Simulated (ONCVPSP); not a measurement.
# Cu: generating and testing an ONCV potential

Task: generate the file, and judge it by its errors in other configurations, its logarithmic derivatives, its ghosts and its cutoff.

Method: ONCVPSP 4.0.1.1 (patched build), PBE, scalar-relativistic.

## Step 1: Settings

The settings as typed:

```
element                 : copper (Cu, Z = 29)
type                    : optimised norm-conserving Vanderbilt (ONCV)
frozen core             : [Ne]
valence charge          : 19
reference configuration : 3s2 3p6 3d10 4s1
partial waves           : 3s+4s: rc 1.20 bohr, ncon 4, nbas 8, qcut 11.7 1/bohr, 2 projectors; 3p: rc 1.15 bohr, ncon 4, nbas 7, qcut 13.3 1/bohr, 2 projectors, debl 3.8 Ha; 3d: rc 1.00 bohr, ncon 4, nbas 9, qcut 15.2 1/bohr, local
local potential         : the d channel
core correction         : not asked for
```

The outer shells as boxes (Hund's rule for the drawing; the calculation is spin-unpolarised):

```
[Ne] core
3s [↑↓]
3p [↑↓][↑↓][↑↓]
3d [↑↓][↑↓][↑↓][↑↓][↑↓]
4s [↑ ]
```

An earlier all-electron run gives the scale for the radii.

All-electron outer shells of the reference configuration (PBE, scalar-relativistic, ld1.x):

```tsv
shell	level (eV)	outermost node (bohr)	outermost maximum (bohr)
2p	-916.98	–	0.16
3s	-114.70	0.29	0.61
3p	-72.14	0.26	0.62
3d	-5.04	–	0.60
4s	-4.61	0.89	2.27
4p	-0.70	0.97	3.65
```

## Step 2: Generating the potential

Cu.dat reads:

```
# ATOM AND REFERENCE CONFIGURATION
# atsym  z   nc   nv     iexc    psfile
  Cu 29.00    3    4        4      upf
#
#   n    l    f
    1    0    2.00
    2    0    2.00
    2    1    6.00
    3    0    2.00
    3    1    6.00
    3    2   10.00
    4    0    1.00
#
# PSEUDOPOTENTIAL AND OPTIMIZATION
# lmax
    2
#
#   l,   rc,      ep,       ncon, nbas, qcut
    0    1.20    0.00    4    8   11.70
    1    1.15    0.00    4    7   13.30
    2    1.00    0.00    4    9   15.20
#
# LOCAL POTENTIAL
# lloc, lpopt,  rc(5),   dvloc0
    2    5    1.00    0.00
#
# VANDERBILT-KLEINMAN-BYLANDER PROJECTORs
# l, nproj, debl
    0    2    2.30
    1    2    3.80
    2    0    3.20
#
# MODEL CORE CHARGE
# icmod, fcfact, rcfact
    0    0.00    0.00
#
# LOG DERIVATIVE ANALYSIS
# epsh1, epsh2, depsh
   -6.00    5.00    0.04
#
# OUTPUT GRID
# rlmax, drl
    6.00    0.01
#
# TEST CONFIGURATIONS
# ncnf
    4
# nvcnf
#   n    l    f
    4
    3    0    2.00
    3    1    6.00
    3    2   10.00
    4    0    0.00
#
    4
    3    0    2.00
    3    1    6.00
    3    2    9.00
    4    0    0.00
#
    4
    3    0    2.00
    3    1    6.00
    3    2    8.00
    4    0    0.00
#
    4
    3    0    2.00
    3    1    6.00
    3    2   10.00
    4    0    0.50
#
```

The run is started by

```
$ oncvpsp.x < Cu.dat > Cu.out
```

The output, Cu.out (without the consistency checks and plot data):

```text
ONCVPSP  (Optimized Norm-Conservinng Vanderbilt PSeudopotential)
scalar-relativistic version 4.0.1.1, modified

#   n    l    f        energy (Ha)
    1    0    2.00    -3.2527452E+02
    2    0    2.00    -3.9045224E+01
    2    1    6.00    -3.3698282E+01
    3    0    2.00    -4.2152924E+00
    3    1    6.00    -2.6512387E+00
    3    2   10.00    -1.8516466E-01
    4    0    1.00    -1.6941097E-01

Reference configufation results
  iterations    31
  all-electron total energy (Ha)   -1.65484922D+03

Begin loop to  construct optimized pseudo wave functions
and semi-local pseudopoentials for all angular momenta

Calculating optimized projector #   1

 for l=   0

    Fraction of norm inside rc  0.947280
    Optimizing pswf for qcut=  11.69 a_B^-1,  ecut=  68.36 Ha
    Residual kinetic energy error=  1.37D-07 Ha

    Energy error per electron        Cutoff
         Ha          eV             Ha
         0.01000     0.27211       31.10
         0.00100     0.02721       42.56
         0.00010     0.00272       51.44
         0.00001     0.00027       57.90

Calculating optimized projector #   2

 for l=   0

    Fraction of norm inside rc  0.030940
    Optimizing pswf for qcut=  11.69 a_B^-1,  ecut=  68.36 Ha
    Residual kinetic energy error=  1.03D-07 Ha

    Energy error per electron        Cutoff
         Ha          eV             Ha
         0.01000     0.27211        9.62
         0.00100     0.02721       34.26
         0.00010     0.00272       46.17
         0.00001     0.00027       55.22

   Wellstate for l =  1  n =  5
     eigenvalue =   1.1488
     asymptotic potential =   1.6488
     half-point radius =  3.9887

Calculating optimized projector #   1

 for l=   1

    Fraction of norm inside rc  0.896207
    Optimizing pswf for qcut=  13.28 a_B^-1,  ecut=  88.24 Ha
    Residual kinetic energy error=  4.10D-08 Ha

    Energy error per electron        Cutoff
         Ha          eV             Ha
         0.01000     0.27211       37.71
         0.00100     0.02721       49.13
         0.00010     0.00272       59.34
         0.00001     0.00027       68.30

Calculating optimized projector #   2

 for l=   1

    Fraction of norm inside rc  0.032940
    Optimizing pswf for qcut=  13.28 a_B^-1,  ecut=  88.24 Ha
    Residual kinetic energy error=  8.31D-09 Ha

    Energy error per electron        Cutoff
         Ha          eV             Ha
         0.01000     0.27211       26.39
         0.00100     0.02721       37.86
         0.00010     0.00272       48.49
         0.00001     0.00027       57.57

Calculating optimized projector #   1

 for l=   2

    Fraction of norm inside rc  0.597263
    Optimizing pswf for qcut=  15.20 a_B^-1,  ecut= 115.56 Ha
    Residual kinetic energy error=  2.80D-05 Ha

    Energy error per electron        Cutoff
         Ha          eV             Ha
         0.01000     0.27211       77.92
         0.00100     0.02721       92.42
         0.00010     0.00272      104.69
         0.00001     0.00027      538.92

Construct Vanderbilt / Kleinmman-Bylander projectors

B matrix Hermiticity error, ll=   0
   1   2    4.2019E-04

  Orthonormal projector coefficients -4.3776E+03  1.6455E+01

B matrix Hermiticity error, ll=   1
   1   2   -4.0869E-04

  Orthonormal projector coefficients  1.2282E+01 -6.4961E+00

Pseudoatom total energy -196.323836

Diagnostic tests using Vanderbilt-Kleinman-Bylander pseudopotentials
  1 or more projectors used as specified by nproj input data

   l    rcore       rmatch      e in        delta e   norm test  slope test

   0   1.2000741   1.2365110  -4.2152924   0.0000089   1.0001909   1.0001740
   0   1.2000741   1.2365110  -0.1694110   0.0000054   1.0000517   1.0000422

   1   1.1508592   1.1858018  -2.6512387  -0.0000201   1.0002795   1.0002879
   1   1.1508592   1.1858018   1.1487613   0.0000293   1.0002351   1.0002351

   2   1.0029254   1.0333764  -0.1851647  -0.0000006   0.9999688   0.9999734

 Testing for bound ghosts
   n   l    E NL Schr. Eq   E Basis Diag.   E Cutoff

       0                    -4360.168279    183.39  WARNING - GHOST(-)
   1   0       -4.215283       -4.215277    183.39
   2   0       -0.169406        0.035326    183.39

   2   1       -2.651259       -2.651205    168.71

 Testing for highly-localized positive-energy ghosts
       l    <radius>/rc     E Basis Diag.   E Cutoff

Test configuration 0

   n   l     f        eae           eps        diff
   1   0  2.0000 -325.27451999
   2   0  2.0000  -39.04522397
   2   1  6.0000  -33.69828223
   3   0  2.0000   -4.21529237   -4.21528343    8.94D-06
   3   1  6.0000   -2.65123870   -2.65125882   -2.01D-05
   3   2 10.0000   -0.18516466   -0.18516526   -5.93D-07
   4   0  1.0000   -0.16941097   -0.16940558    5.39D-06

    Total energies and differences
      AE_ref= -1.65484922D+03  AE_tst= -1.65484922D+03  dif=  0.00D+00
      PS_ref= -1.96323836D+02  PS_tst= -1.96323836D+02  dif=  3.13D-13
      PSP excitation error= -3.13D-13

Test configuration 1

psatom: WARNING lschvkbb convergence error n,l,iter=   1   0  50
ea(ii),et,emin,emax -4.505736E+00 -4.055162E+00 -4.055162E+00 -4.055162E+00
run_config: WARNING for fully non-local PS atom, stg. 1
 WARNING no output for configuration 2

Test configuration 2

   n   l     f        eae           eps        diff
   1   0  2.0000 -326.21755518
   2   0  2.0000  -39.99094519
   2   1  6.0000  -34.64342349
   3   0  2.0000   -5.15541721   -5.15709765   -1.68D-03
   3   1  6.0000   -3.58743895   -3.58902880   -1.59D-03
   3   2  9.0000   -1.08881248   -1.08996750   -1.16D-03

    Total energies and differences
      AE_ref= -1.65484922D+03  AE_tst= -1.65376575D+03  dif=  1.08D+00
      PS_ref= -1.96323836D+02  PS_tst= -1.95239404D+02  dif=  1.08D+00
      PSP excitation error= -9.63D-04

Test configuration 3

psatom: WARNING lschvkbb convergence error n,l,iter=   3   2   3
ea(ii),et,emin,emax -1.851653E-01 -2.036818E-01 -2.036818E-01 -2.036818E-01
run_config: WARNING for fully non-local PS atom, stg. 1
 WARNING no output for configuration 4

Test configuration 4

   n   l     f        eae           eps        diff
   1   0  2.0000 -325.42463590
   2   0  2.0000  -39.19106666
   2   1  6.0000  -33.84449351
   3   0  2.0000   -4.36527124   -4.36511007    1.61D-04
   3   1  6.0000   -2.80180085   -2.80180262   -1.77D-06
   3   2 10.0000   -0.33555824   -0.33575545   -1.97D-04
   4   0  0.5000   -0.29759291   -0.29768503   -9.21D-05

    Total energies and differences
      AE_ref= -1.65484922D+03  AE_tst= -1.65473295D+03  dif=  1.16D-01
      PS_ref= -1.96323836D+02  PS_tst= -1.96207305D+02  dif=  1.17D-01
      PSP excitation error= -2.55D-04
```

It took 4 s on 1 thread of Neoverse-N1, shared host.

Partial waves on a coarse radial grid (AE all-electron, PS pseudo):

```tsv
r (bohr)	3s AE	3s PS	3p AE	3p PS
0.060	0.1026	0.1575	-0.4106	0.0336
0.120	-0.5692	0.3155	-0.6533	0.1299
0.180	-0.6808	0.4735	-0.5010	0.2766
0.240	-0.3704	0.6292	-0.1376	0.4555
0.300	0.0960	0.7785	0.2710	0.6461
0.360	0.5453	0.9156	0.6321	0.8282
0.420	0.8999	1.0336	0.9084	0.9848
0.480	1.1396	1.1262	1.0946	1.1045
0.540	1.2735	1.1883	1.2005	1.1818
0.600	1.3224	1.2175	1.2424	1.2170
0.660	1.3078	1.2134	1.2355	1.2140
0.720	1.2509	1.1793	1.1952	1.1803
0.780	1.1674	1.1200	1.1328	1.1238
0.840	1.0698	1.0422	1.0574	1.0526
0.900	0.9666	0.9527	0.9754	0.9732
0.960	0.8638	0.8579	0.8916	0.8907
1.020	0.7652	0.7633	0.8091	0.8087
1.080	0.6732	0.6727	0.7300	0.7298
1.140	0.5887	0.5886	0.6555	0.6553
1.200	0.5125	0.5124	0.5863	0.5862
1.260	0.4443	0.4442	0.5228	0.5226
1.320	0.3839	0.3839	0.4648	0.4647
1.380	0.3308	0.3307	0.4124	0.4123
1.440	0.2843	0.2843	0.3652	0.3651
1.500	0.2439	0.2438	0.3228	0.3227
1.560	0.2088	0.2088	0.2850	0.2849
```

## Step 3: The configuration tests of the same run

2 tests gave no usable energy difference (3s2 3p6 3d10 4s0; 3s2 3p6 3d8 4s0).

The tests as a table, with energies relative to 3s2 3p6 3d10 4s1.

```csv
valence configuration,charge,ΔE all-electron (eV),error AE − PS (meV)
3s2 3p6 3d9 4s0,+2,29.483,-26
3s2 3p6 3d10 4s0.5,+0.5,3.164,-6.9
```

## Step 4: Does it scatter like the atom?

Taken from the files of the generation run. The phase is arctan(r·R′/R) of the radial function R, unwrapped, with energies in Ha. A pole is an energy at which the radial function vanishes at the test radius. The pseudo phase is shifted by a multiple of π to meet the all-electron one at the reference energy. Levels narrower than the energy grid can be missing from the poles. The last column is the largest difference on the grid between −0.5 and +0.5 Ha.

| channel | radius (bohr) | reference (Ha) | poles AE | poles PS | window around the reference with phases within 0.05 rad (Ha) | largest difference near zero (rad) |
| --- | --- | --- | --- | --- | --- | --- |
| s | 1.21 | -0.17 | -3.52 | -3.52 | the whole range | 0.000 |
| p | 1.16 | -2.65 | -1.58 | -1.58 | the whole range | 0.000 |
| d | 1.01 | -0.19 | 1.93 | 2.10 | below 3.5 | 0.003 |

Phases (rad) along the scan:

```tsv
E (Ha)	d AE	d PS	s AE	s PS
-5.96	1.156	1.167	0.896	0.896
-5.40	1.121	1.134	0.484	0.486
-4.84	1.078	1.093	-0.583	-0.582
-4.28	1.022	1.038	-1.278	-1.278
-3.72	0.944	0.965	-1.519	-1.519
-3.16	0.833	0.857	-1.639	-1.639
-2.60	0.661	0.690	-1.718	-1.718
-2.04	0.381	0.414	-1.782	-1.782
-1.48	-0.058	-0.031	-1.843	-1.843
-0.92	-0.572	-0.563	-1.907	-1.907
-0.36	-0.966	-0.966	-1.983	-1.983
0.20	-1.213	-1.212	-2.079	-2.079
0.76	-1.371	-1.365	-2.212	-2.212
1.32	-1.480	-1.469	-2.409	-2.408
1.88	-1.564	-1.545	-2.709	-2.706
2.44	-1.633	-1.607	-3.128	-3.121
3.00	-1.696	-1.659	-3.567	-3.557
3.56	-1.758	-1.707	-3.900	-3.890
4.12	-1.823	-1.753	-4.118	-4.109
4.68	-1.897	-1.800	-4.261	-4.253
```

## Step 5: Convergence and ghost test

Read off the output, the cutoffs (Ha) at which the residual kinetic energy of the hardest occupied pseudo-wave falls to 1 and 0.1 mHa per electron: 92 Ha and 105 Ha.

The program's own ghost test: GHOST(-) flagged for s at -118646.2 eV; no localised positive-energy state flagged.

Cutoff (Ha) at which the first wave of each channel reaches a given error (Ha per electron):

```tsv
error	s	p	d
1.0e-02	31.1	37.7	77.9
3.2e-03	37.3	43.6	85.6
1.0e-03	42.6	49.1	92.4
3.2e-04	47.2	54.3	98.7
1.0e-04	51.4	59.3	104.7
3.2e-05	55.0	64.0	113.9
1.0e-05	57.9	68.3	538.9
```

## Step 6: Summary of results

| quantity | value |
| --- | --- |
| cutoffs for 1 and 0.1 mHa per electron, occupied waves | 92 Ha and 105 Ha |
| bound ghosts | s at -118646.22 eV |
| GHOST(+) flags | none at low energy |
| largest test error (AE − PS) | -26 meV, for 3s2 3p6 3d9 4s0 (2 tests unsolved) |
| largest phase difference near zero energy, channels read | 0.003 rad |

In words: It has a bound ghost (s), a state that the atom doesn't have, and that rules the file out. The worst unpolarised test, 3s2 3p6 3d9 4s0, is off by 26 meV on 29.5 eV; by total energies transferability rates as fair where solved. Of the tests 2 gave no usable energy difference, which is a warning in itself. By its cutoff, 92 Ha for the looser tolerance, it is very hard. At the looser tolerance the 3d wave is the slowest; 3p needs 49 Ha. Near zero energy the phases of the channels with partial waves agree within 0.003 rad. All of this concerns the isolated atom, not yet a solid.
